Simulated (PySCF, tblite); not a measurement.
# C₅H₅N₃S− (doublet): geometry, infrared bands and EPR parameters

Aim: predict the infrared bands and EPR parameters of C₅H₅N₃S− (doublet) (`[N-]=[C]c1cnsc1CN`).

Programs: tblite 0.8.0 and PySCF 2.14.0, with density-fitted response routines of our own. Each step states its level of theory. These are calculated values for one molecule in the gas phase, unless marked as measured. Atoms count from 0, in the outputs and in this text.

### 1 The molecule as given

14 atoms, charge -1, multiplicity 2; geometry from: force field or distance geometry start.

Bonds of the start (Å): N0–C1 1.46, C1–C2 1.42, C2–C3 1.42, C3–N4 1.33, N4–S5 1.66, S5–C6 1.72, C6–C7 1.49, C7–N8 1.45, C6–C2 1.39, C3–H9 1.08, C7–H10 1.09, C7–H11 1.11, N8–H12 1.01, N8–H13 1.02.

### 2 Relaxing the molecule with GFN2-xTB

Job settings and geometry (Å):

```
{"job": {"kind": "relax", "xc": "GFN2-xTB", "basis": "xTB"}, "charge": -1, "multiplicity": 2}
N      1.175300     2.302000     2.102400
C      1.115200     1.260900     1.076700
C      1.080400     0.229300     0.096400
C      2.134300    -0.089600    -0.801900
N      1.914000    -1.084300    -1.652100
S      0.372800    -1.656300    -1.419800
C     -0.023000    -0.573900    -0.146900
C     -1.354600    -0.625900     0.516600
N     -2.249000     0.384500    -0.027300
H      3.102500     0.378600    -0.823100
H     -1.258600    -0.478200     1.590400
H     -1.829200    -1.618200     0.387800
H     -2.344600     0.262300    -1.026100
H     -1.836200     1.308300     0.104700
```

The run is started by

```bash
OMP_NUM_THREADS=1 python probes_run.py task.json out
```

This one command runs all jobs of the session in turn.

What it wrote:

```text
step      E/eV     max force
  0    -688.26954   12.441
  1    -690.61024    6.517
  2    -690.80024    4.871
  3    -690.96662    1.500
  4    -691.02565    1.173
  5    -691.05751    0.636
  6    -691.07638    0.353
  7    -691.08381    0.282
  8    -691.09205    0.297
  9    -691.09790    0.222
 10    -691.10232    0.189
 11    -691.10489    0.128
 12    -691.10668    0.102
 13    -691.10809    0.104
 14    -691.10927    0.089
 15    -691.11018    0.083
 16    -691.11099    0.078
 17    -691.11173    0.061
 18    -691.11226    0.052
 19    -691.11255    0.043
 20    -691.11273    0.037
 21    -691.11290    0.040
 22    -691.11310    0.041
 23    -691.11331    0.042
 24    -691.11351    0.038
 25    -691.11371    0.033
 26    -691.11392    0.035
 27    -691.11414    0.041
 28    -691.11435    0.049
 29    -691.11458    0.044
 30    -691.11488    0.048
 31    -691.11525    0.056
 32    -691.11563    0.063
 33    -691.11594    0.054
 34    -691.11618    0.044
 35    -691.11643    0.040
 36    -691.11669    0.054
 37    -691.11696    0.059
 38    -691.11723    0.047
 39    -691.11751    0.052
 40    -691.11775    0.035
 41    -691.11793    0.037
 42    -691.11809    0.034
 43    -691.11825    0.049
 44    -691.11842    0.046
 45    -691.11853    0.025
 46    -691.11859    0.017
 47    -691.11864    0.026
 48    -691.11871    0.036
 49    -691.11882    0.037
 50    -691.11894    0.031
 51    -691.11904    0.028
 52    -691.11912    0.023
 53    -691.11919    0.028
 54    -691.11924    0.020
 55    -691.11926    0.012
 56    -691.11928    0.009
```

Relaxation path: (not every step is listed)

| step | energy from step 0 (eV) | largest force (eV/Å) |
| --- | --- | --- |
| 0 | 0.0000 | 12.4412 |
| 1 | -2.3407 | 6.5166 |
| 2 | -2.5307 | 4.8711 |
| 3 | -2.6971 | 1.5000 |
| 4 | -2.7561 | 1.1728 |
| 5 | -2.7880 | 0.6357 |
| 6 | -2.8068 | 0.3533 |
| 7 | -2.8143 | 0.2819 |
| 8 | -2.8225 | 0.2967 |
| 12 | -2.8371 | 0.1016 |
| 16 | -2.8415 | 0.0783 |
| 20 | -2.8432 | 0.0368 |
| 24 | -2.8440 | 0.0382 |
| 28 | -2.8448 | 0.0485 |
| 32 | -2.8461 | 0.0627 |
| 36 | -2.8471 | 0.0537 |
| 40 | -2.8482 | 0.0355 |
| 44 | -2.8489 | 0.0460 |
| 48 | -2.8492 | 0.0357 |
| 51 | -2.8495 | 0.0283 |
| 52 | -2.8496 | 0.0233 |
| 53 | -2.8496 | 0.0282 |
| 54 | -2.8497 | 0.0202 |
| 55 | -2.8497 | 0.0118 |
| 56 | -2.8497 | 0.0088 |

Distances of close pairs at the start and the end, largest changes first:

| bond | before (Å) | after (Å) | change (Å) |
| --- | --- | --- | --- |
| N0–C1 | 1.463 | 1.163 | -0.299 |
| S5–C6 | 1.717 | 1.779 | +0.061 |
| C1–C2 | 1.424 | 1.380 | -0.043 |
| C2–C6 | 1.386 | 1.428 | +0.041 |
| C7–N8 | 1.455 | 1.485 | +0.030 |
| N4–S5 | 1.660 | 1.686 | +0.026 |
| C2–C3 | 1.421 | 1.400 | -0.022 |
| C3–N4 | 1.327 | 1.315 | -0.012 |

The next job starts from the end point, and lists it.

### 3 Vibrational analysis with GFN2-xTB

Job settings and geometry (Å):

```
{"job": {"kind": "ir", "xc": "GFN2-xTB", "basis": "xTB"}, "charge": -1, "multiplicity": 2}
N      1.176438     2.079668     1.886453
C      1.127990     1.216385     1.108107
C      1.074740     0.213127     0.161362
C      2.078615    -0.026399    -0.783875
N      1.882351    -0.966342    -1.682226
S      0.383355    -1.695775    -1.431383
C      0.018058    -0.736803     0.021269
C     -1.358543    -0.630007     0.552168
N     -2.212315     0.412800    -0.071108
H      3.007015     0.528440    -0.835372
H     -1.325527    -0.390225     1.622490
H     -1.886682    -1.581207     0.420556
H     -2.200751     0.262232    -1.078323
H     -1.765422     1.313634     0.087715
```

What it wrote:

```text
mode    cm-1     km/mol
  1      36.3      0.98
  2      77.2      0.98
  3     119.6      8.53
  4     133.8      7.65
  5     241.0     10.63
  6     269.3     10.22
  7     340.0     32.14
  8     409.0     15.07
  9     429.6      1.13
 10     474.8     14.67
 11     511.9      8.47
 12     527.4      1.43
 13     616.2      1.29
 14     692.0     18.10
 15     737.9     48.04
 16     801.9      0.41
 17     827.5     20.52
 18     933.5     44.69
 19     943.2    142.78
 20    1071.0     72.49
 21    1131.9      4.96
 22    1160.0     10.04
 23    1182.7     11.00
 24    1303.7     72.33
 25    1312.7      0.76
 26    1336.4     33.46
 27    1413.4      0.15
 28    1459.2      0.97
 29    1472.1    380.93
 30    1576.6     21.75
 31    2273.0   1036.35
 32    2902.6     67.70
 33    2924.3     67.93
 34    3031.5    125.89
 35    3344.9     14.15
 36    3373.5     13.18
```

Which atoms move in the most intense modes:

| cm⁻¹ | km/mol | atoms |
| --- | --- | --- |
| 943 | 142.8 | N8 39 %, C7 33 % |
| 1071 | 72.5 | H12 35 %, H13 30 %, C7 17 %, N8 12 % |
| 1304 | 72.3 | H11 48 %, H10 28 %, C7 15 % |
| 1472 | 380.9 | C3 55 %, C2 25 %, N4 13 % |
| 2273 | 1036.3 | C1 62 %, N0 35 % |
| 2903 | 67.7 | H10 91 % |
| 2924 | 67.9 | H11 92 % |
| 3032 | 125.9 | H9 93 % |

### 4 g tensor and hyperfine couplings: B3LYP/pcH-1

The job, as its differences from that of step 3:

```diff
@@ -1,2 +1,2 @@
-{"job": {"kind": "ir", "xc": "GFN2-xTB", "basis": "xTB"}, "charge": -1, "multiplicity": 2}
+{"job": {"kind": "epr", "basis": "pcH-1"}, "charge": -1, "multiplicity": 2}
 N      1.176438     2.079668     1.886453
```

Method: UKS B3LYP, pcH-1 on C H N S, non-relativistic, mean-field spin-orbit, GIAO.

What it wrote:

```text
UKS, coarse grid
  cycle   1  E = -755.89348463  |g| = 4.46e-01
  cycle   2  E = -755.77177588  |g| = 7.04e-01
  cycle   3  E = -755.97148426  |g| = 1.86e-01
  cycle   4  E = -755.98489541  |g| = 7.55e-02
  cycle   5  E = -755.98746962  |g| = 1.70e-02
  cycle   6  E = -755.98760569  |g| = 4.91e-03
  cycle   7  E = -755.98761747  |g| = 3.58e-03
  cycle   8  E = -755.98762430  |g| = 1.55e-03
  cycle   9  E = -755.98762484  |g| = 1.12e-03
  cycle  10  E = -755.98762544  |g| = 2.53e-04
UKS, final grid
  cycle   1  E = -755.98764023  |g| = 4.00e-04
  cycle   2  E = -755.98763998  |g| = 8.35e-04
  cycle   3  E = -755.98764031  |g| = 1.18e-04
  cycle   4  E = -755.98764031  |g| = 3.46e-05
  cycle   5  E = -755.98764032  |g| = 2.48e-05
E = -755.98764032 Eh   <S^2> = 0.7573 (exact 0.7500)
g shifts (ppm)      1          2          3
  rmc          -201       -201       -201
  gc             26         21         35
  oz_so       -1352        321       5147
  total       -1527        141       4982
hyperfine (MHz)  atom isotope    a_iso     a_fc   dipolar eigenvalues
    0   14N       2.66       2.71     -4.83     -4.51      9.34
    1   13C      -8.45      -8.40     -3.76      0.97      2.79
    2   13C      -8.83      -8.78     -8.61     -5.41     14.02
    3   13C     -11.56     -11.56     -7.33      3.40      3.92
    4   14N       7.17       7.04     -7.88     -7.57     15.45
    5   33S       7.07       7.65    -20.42    -17.63     38.05
    6   13C      90.88      90.51    -52.77    -51.39    104.16
    7   13C      -5.75      -5.76     -1.47     -1.14      2.61
    8   14N      10.61      10.62     -2.88     -2.75      5.63
    9    1H       0.92       0.91     -2.33      0.29      2.04
   10    1H      19.08      19.08     -4.36     -2.82      7.18
   11    1H       7.21       7.20     -4.28     -2.93      7.21
   12    1H      -3.66      -3.66     -5.15     -0.02      5.17
   13    1H      -3.74      -3.74     -4.96     -0.55      5.50
```

Wall time 1.8 min (1 thread of Arm Neoverse V2, shared host); peak memory 0.97 GiB.

Principal g values 2.00079, 2.00246, 2.00730; g(iso) = 2.00352, against 2.00232 for a free electron.

Hyperfine couplings; where a row names several nuclei, a(iso) is their mean (it holds for fast rotation or exchange) and the dipolar term the largest among them:

| nuclei | isotope | a(iso) (MHz) | a(iso) (G, at g = 2.0023) | largest dipolar term (MHz) |
| --- | --- | --- | --- | --- |
| C6 | 13C | 90.9 | 32.4 | 104.2 |
| H10, H11 | 1H | 13.1 | 4.7 | 7.2 |
| C3 | 13C | -11.6 | -4.1 | -7.3 |
| N8 | 14N | 10.6 | 3.8 | 5.6 |
| C2 | 13C | -8.8 | -3.2 | 14.0 |
| C1 | 13C | -8.5 | -3.0 | -3.8 |
| N4 | 14N | 7.2 | 2.6 | 15.5 |
| S5 | 33S | 7.1 | 2.5 | 38.0 |
| C7 | 13C | -5.8 | -2.1 | 2.6 |
| H12, H13 | 1H | -3.7 | -1.3 | 5.5 |
| N0 | 14N | 2.7 | 1.0 | 9.3 |
| H9 | 1H | 0.9 | 0.3 | -2.3 |

Mulliken spin populations:

N0 0.10; C1 0.00; C2 0.06; C3 -0.05; N4 0.14; S5 0.15; C6 0.57; C7 -0.02; N8 0.04; H9 0.00; H10 0.01; H11 0.00; H12 -0.01; H13 0.00

In first order the couplings over 0.8 MHz of 1H, 14N give 482 distinct lines over 26.9 G, if the averaged nuclei exchange fast; the same motion can average rows kept apart here too.

Orbitals, density, ELF and potential are computed afterwards from the orbital file.

ELF in a plane through or near 5 of the atoms.

Values, 10 rows by 14 columns:
```
0.00 0.00 0.00 0.00 0.00 0.00 0.00 0.00 0.00 0.00 0.00 0.00 0.00 0.00
0.00 0.00 0.00 0.00 0.08 0.62 0.69 0.18 0.00 0.00 0.00 0.00 0.00 0.00
0.00 0.00 0.00 0.04 0.43 0.81 0.68 0.58 0.03 0.00 0.00 0.00 0.00 0.00
0.00 0.00 0.00 0.01 0.37 0.68 0.46 0.49 0.01 0.00 0.00 0.00 0.00 0.00
0.00 0.00 0.60 0.57 0.09 0.60 0.69 0.07 0.22 0.19 0.34 0.28 0.00 0.00
0.00 0.01 0.83 0.94 0.27 0.87 0.81 0.52 0.65 0.67 0.26 0.22 0.00 0.00
0.00 0.00 0.01 0.29 0.77 0.60 0.59 0.77 0.08 0.40 0.06 0.00 0.00 0.00
0.00 0.00 0.05 0.79 0.87 0.45 0.32 0.76 0.25 0.00 0.00 0.00 0.00 0.00
0.00 0.00 0.00 0.01 0.02 0.05 0.62 0.64 0.13 0.00 0.00 0.00 0.00 0.00
0.00 0.00 0.00 0.00 0.00 0.00 0.00 0.00 0.00 0.00 0.00 0.00 0.00 0.00
```
The map spans 11.5 Å across and 10.9 Å up, centred on the molecule. Atoms in the plane (x, y in Å): N0 (-1.0, 2.9), C1 (-1.0, 1.7), C2 (-1.0, 0.3), C3 (-2.2, -0.4), S5 (-0.5, -2.2).

log10 of the density (e/Å³) in the same plane.

Ten even steps from ' ' (-4.0) to '@' (1.4):
```
                                                        
                ..::::--::::..                          
              ..--====++====--::                        
            ..::==++**##**++==--::                      
          ..::--==**##@@%%##++==::..                    
          ..----++**##%%%%##++==--::....                
          ::----++**##@@%%**++==--------::::..          
      ..::----==++**##%%##**++============--::..        
    ..::--==++++++**##%%##**++++******++++====::        
    ..--==++****####%%@@%%##****######****++==--..      
    ..--==**######%%##############%%##**++++==--..      
    ..::==++****######**############****++==--::        
      ::--==++**##%%##########**++++++++==--::..        
      ..--==****%%%%####@@@@##**++====----::..          
        ::==++********##%%%%##**==--::::....            
        ..--====++++++********++==--..                  
          ..::::----====++++====--::                    
                ....::--------::..                      
                      ........                          
                                                        
```
The map spans 11.5 Å across and 10.9 Å up, centred on the molecule. Atoms in the plane (x, y in Å): N0 (-1.0, 2.9), C1 (-1.0, 1.7), C2 (-1.0, 0.3), C3 (-2.2, -0.4), S5 (-0.5, -2.2).

On the surface of density 0.002 e/bohr³ the electrostatic potential runs from -5.12 V near N4 to -2.23 V near H12.

The spin density lies nearest to C6 40 %; S5 17 %; N4 11 %; N0 8 %.

### 5 Outcome

```
                                 quantity                   value
strongest single infrared mode (GFN2-xTB)  2273 cm⁻¹, 1036 km/mol
             zero-point energy (GFN2-xTB)           59.2 kcal/mol
                           g(iso) (B3LYP)                 2.00352
                                     ⟨S²⟩      0.757 (exact 0.75)
       largest a(iso) (averaged by class)     13C on C6, 90.9 MHz
```

Relaxing lowered the energy by 2.850 eV in 56 steps; the close pair that moved most is N0–C1, from 1.463 to 1.163 Å. No mode is imaginary among the 36: a minimum at this level. The strongest single mode, at 2273 cm⁻¹, moves mainly C1 and N0. Unscaled tight-binding wavenumbers are off by several per cent, some by more. Its intensities can rank the bands wrongly. C6 carries the largest spin population, 0.57 e. The isotropic g lies 1.2 ppt above the free-electron value.
